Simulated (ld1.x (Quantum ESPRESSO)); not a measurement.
**Pseudopotential generation for Au: TM, PBEsol**

Do these settings give a usable potential? It is generated, then checked for transferability, scattering, ghosts and hardness.

Program: ld1.x (Quantum ESPRESSO) 7.5. Reference atom: PBEsol, scalar-relativistic, spherical and spin-unpolarised. All values are calculated.

## (1) The design

Typed settings, in words:

```
element                        : gold (Au, Z = 79)
type                           : norm-conserving Troullier–Martins (Kleinman–Bylander form)
frozen core                    : [Kr] 4d10 4f14
valence charge                 : 19
reference configuration        : 5s2 5p6 5d10 6s1 6p0
partial waves                  : 5s (bound): rc 1.00 bohr; 5p (bound): rc 1.55 bohr; 5d (bound): rc 2.40 bohr
occupied shells without a wave : 6s
local potential                : the d channel
core correction                : not asked for
```

An earlier all-electron run gives the scale for the radii.

All-electron outer shells of the reference configuration (PBEsol, scalar-relativistic, ld1.x):

```tsv
shell	level (eV)	outermost node (bohr)	outermost maximum (bohr)
4d	-325.75	0.20	0.41
5s	-108.44	0.48	0.84
4f	-81.19	–	0.37
5p	-59.80	0.52	0.96
5d	-6.90	0.56	1.21
6s	-5.80	1.11	2.32
6p	-0.70	1.32	3.55
```

## (2) Generation

Contents of Au.in:

```
 &input
   title='Au', zed=79., rel=1, dft='PBESOL', iswitch=3,
   config='[Xe] 4f14 5d10 6s1 6p0',
   nld=3, rlderiv=2.60, eminld=-10.0, emaxld=5.0, deld=0.04
 /
 &inputp
   pseudotype=2, tm=.true., lloc=2,
   nlcc=.false.,
   file_pseudopw='Au.UPF', file_wfcaegen='ae.wfc', file_wfcncgen='nc.wfc', file_beta='beta', file_chi='chi'
 /
3
5S  1  0   2.00   0.00  1.00  1.00  0.0
5P  2  1   6.00   0.00  1.55  1.55  0.0
5D  3  2  10.00   0.00  2.40  2.40  0.0
 &test
   configts(1)='5s2 5p6 5d10 6s1 6p0'
 /
```

The run is started by

```console
$ ld1.x < Au.in > Au.out
```

Output in Au.out (without the banner and most projector matrices):

```text
     Program LD1 v.7.5
     --------------------------- All-electron run ----------------------------

     Au
     scalar relativistic calculation

     atomic number is 79.00
     dft =PBESOL   lsd =0 sic =0 latt =0  beta=0.20 tr2=1.0E-14
     Exchange-correlation= PBESOL
                           (   1   4  10   8   0   0   0)
     mesh =1279 r(mesh) = 100.03820 a.u. xmin = -7.00 dx = 0.01250
     1 Ry =  13.60569312 eV, c = 137.03599908

     n l     nl                  e(Ry)          e(Ha)          e(eV)
     1 0     1S 1( 2.00)     -5935.7576     -2967.8788    -80760.0967
     2 0     2S 1( 2.00)     -1047.3077      -523.6538    -14249.3469
     2 1     2P 1( 6.00)      -905.3791      -452.6896    -12318.3104
     3 0     3S 1( 2.00)      -247.1762      -123.5881     -3363.0041
     3 1     3P 1( 6.00)      -206.0203      -103.0101     -2803.0489
     4 0     4S 1( 2.00)       -53.6236       -26.8118      -729.5858
     4 1     4P 1( 6.00)       -40.1299       -20.0650      -545.9954
     3 2     3D 1(10.00)      -162.0761       -81.0381     -2205.1580
     5 0     5S 1( 2.00)        -7.9699        -3.9850      -108.4366
     5 1     5P 1( 6.00)        -4.3955        -2.1978       -59.8042
     4 2     4D 1(10.00)       -23.9421       -11.9710      -325.7487
     4 3     4F 1(14.00)        -5.9675        -2.9838       -81.1921
     5 2     5D 1(10.00)        -0.5072        -0.2536        -6.9013
     6 0     6S 1( 1.00)        -0.4263        -0.2131        -5.7999
     6 1     6P 1( 0.00)        -0.0516        -0.0258        -0.7020

     final scf error:  5.2E-15 reached in  36 iterations

     Etot =  -38013.230814 Ry,  -19006.615407 Ha, -517196.353070 eV

     Ekin =   42540.318734 Ry,   21270.159367 Ha,  578790.522046 eV
     Encl =  -94610.850843 Ry,  -47305.425422 Ha,-1287246.202682 eV
     Eh   =   14771.373626 Ry,    7385.686813 Ha,  200974.776560 eV
     Exc  =    -714.072330 Ry,    -357.036165 Ha,   -9715.448995 eV

     normalization and overlap integrals

     s(1S/1S) =  1.000000  <r> =   0.0169  <r2> =    0.0004  r(max) =   0.0104
     s(2S/2S) =  1.000000  <r> =   0.0711  <r2> =    0.0060  r(max) =   0.0604
     s(2P/2P) =  1.000000  <r> =   0.0643  <r2> =    0.0050  r(max) =   0.0501
     s(3S/3S) =  1.000000  <r> =   0.1839  <r2> =    0.0387  r(max) =   0.1704
     s(3P/3P) =  1.000000  <r> =   0.1852  <r2> =    0.0398  r(max) =   0.1683
     s(4S/4S) =  1.000000  <r> =   0.4071  <r2> =    0.1870  r(max) =   0.3841
     s(4P/4P) =  1.000000  <r> =   0.4337  <r2> =    0.2138  r(max) =   0.4038
     s(3D/3D) =  1.000000  <r> =   0.1677  <r2> =    0.0329  r(max) =   0.1378
     s(5S/5S) =  1.000000  <r> =   0.9266  <r2> =    0.9637  r(max) =   0.8441
     s(5P/5P) =  1.000000  <r> =   1.0729  <r2> =    1.3036  r(max) =   0.9565
     s(4D/4D) =  1.000000  <r> =   0.4585  <r2> =    0.2429  r(max) =   0.4088
     s(4F/4F) =  1.000000  <r> =   0.4987  <r2> =    0.3016  r(max) =   0.3746
     s(5D/5D) =  1.000000  <r> =   1.6192  <r2> =    3.1812  r(max) =   1.2129
     s(6S/6S) =  1.000000  <r> =   2.8452  <r2> =    9.3488  r(max) =   2.3234
     s(6P/6P) =  1.000000  <r> =   5.0741  <r2> =   31.6865  r(max) =   3.5539

     ------------------------ End of All-electron run ------------------------

     --------------------- Generating NC pseudopotential ---------------------

      Generating local pot.: lloc=2, matching radius rcloc =   2.4000

      Wfc   5S  rcut= 1.006  Using Troullier-Martins method

      Wfc   5P  rcut= 1.538  Using Troullier-Martins method

       Warning: n=2, l=0 expected 1 nodes, found 2
       Setting wfc to zero for this iteration
       (This warning will only be printed once per wavefunction)

     ------------------- End of pseudopotential generation -------------------

     [... the all-electron block is printed once more ...]


     Computing logarithmic derivative in   2.58396

       Warning: n=1, l=0 expected 0 nodes, found 1
       Setting wfc to zero for this iteration
       (This warning will only be printed once per wavefunction)

       Warning: n=2, l=1 expected 0 nodes, found 1
       Setting wfc to zero for this iteration
       (This warning will only be printed once per wavefunction)

       Warning: n=3, l=2 expected 0 nodes, found 1
       Setting wfc to zero for this iteration
       (This warning will only be printed once per wavefunction)

     Message from routine run_pseudo:
     Warning: convergence not achieved
     Computing logarithmic derivative in   2.58396
     Computing the partial wave expansion
     R is outside the sphere for l=    0 j= 0.00
     R is outside the sphere for l=    1 j= 0.00
       no projector for channel:   2

     ---------------------- Testing the pseudopotential ----------------------

     Au
     scalar relativistic calculation

     atomic number is 79.00   valence charge is 19.00
     dft =PBESOL   lsd =0 sic =0 latt =0  beta=0.20 tr2=1.0E-14
     mesh =1279 r(mesh) = 100.03820 xmin = -7.00 dx = 0.01250

     n l     nl             e AE (Ry)        e PS (Ry)    De AE-PS (Ry)
     1 0     5S   1( 2.00)       -7.96994       -7.97011        0.00017
     2 1     5P   1( 6.00)       -4.39553       -4.39553        0.00001
     3 2     5D   1(10.00)       -0.50724       -0.50724        0.00000
     2 0     6S   1( 1.00)       -0.42628       -0.42628        0.00000
     3 1     6P   1( 0.00)       -0.05160       -0.05482        0.00322

     eps = 1.4E-11  iter =201

     Etot =  -38013.230814 Ry,  -19006.615407 Ha, -517196.353070 eV
     Etotps =  -257.374434 Ry,    -128.687217 Ha,   -3501.757570 eV

     Ekin =      83.727717 Ry,      41.863859 Ha,    1139.173624 eV
     Encl =    -530.641529 Ry,    -265.320765 Ha,   -7219.745806 eV
     Ehrt =     217.057325 Ry,     108.528663 Ha,    2953.215356 eV
     Ecxc =     -24.269376 Ry,     -12.134688 Ha,    -330.201685 eV
     Epseu=      -3.248571 Ry,      -1.624285 Ha,     -44.199058 eV

     ---------------------- End of pseudopotential test ----------------------
```

It took 6.6 s on 1 thread of Neoverse-V2, shared host. (Generation and the later configuration tests together.)

All-electron and pseudo partial waves u(r) = r·R(r), from the program's wave files:

```
r (bohr)    5s AE   5s PS
   0.120   0.4390  0.0676
   0.240  -0.3219  0.1618
   0.360  -0.6442  0.3152
   0.480   0.0074  0.5563
   0.600   0.7156  0.8665
   0.720   1.1260  1.1380
   0.840   1.2477  1.2466
   0.960   1.1847  1.1847
   1.080   1.0317  1.0317
   1.200   0.8513  0.8513
   1.320   0.6777  0.6777
   1.440   0.5264  0.5264
   1.560   0.4016  0.4016
   1.680   0.3025  0.3025
   1.800   0.2257  0.2257
   1.920   0.1671  0.1671
   2.040   0.1230  0.1230
   2.160   0.0901  0.0901
   2.280   0.0658  0.0658
   2.400   0.0479  0.0479
   2.520   0.0348  0.0348
   2.640   0.0252  0.0252
   2.760   0.0182  0.0182
   2.880   0.0132  0.0132
   3.000   0.0095  0.0095
   3.120   0.0068  0.0068
```

[end of part 1 of 2]
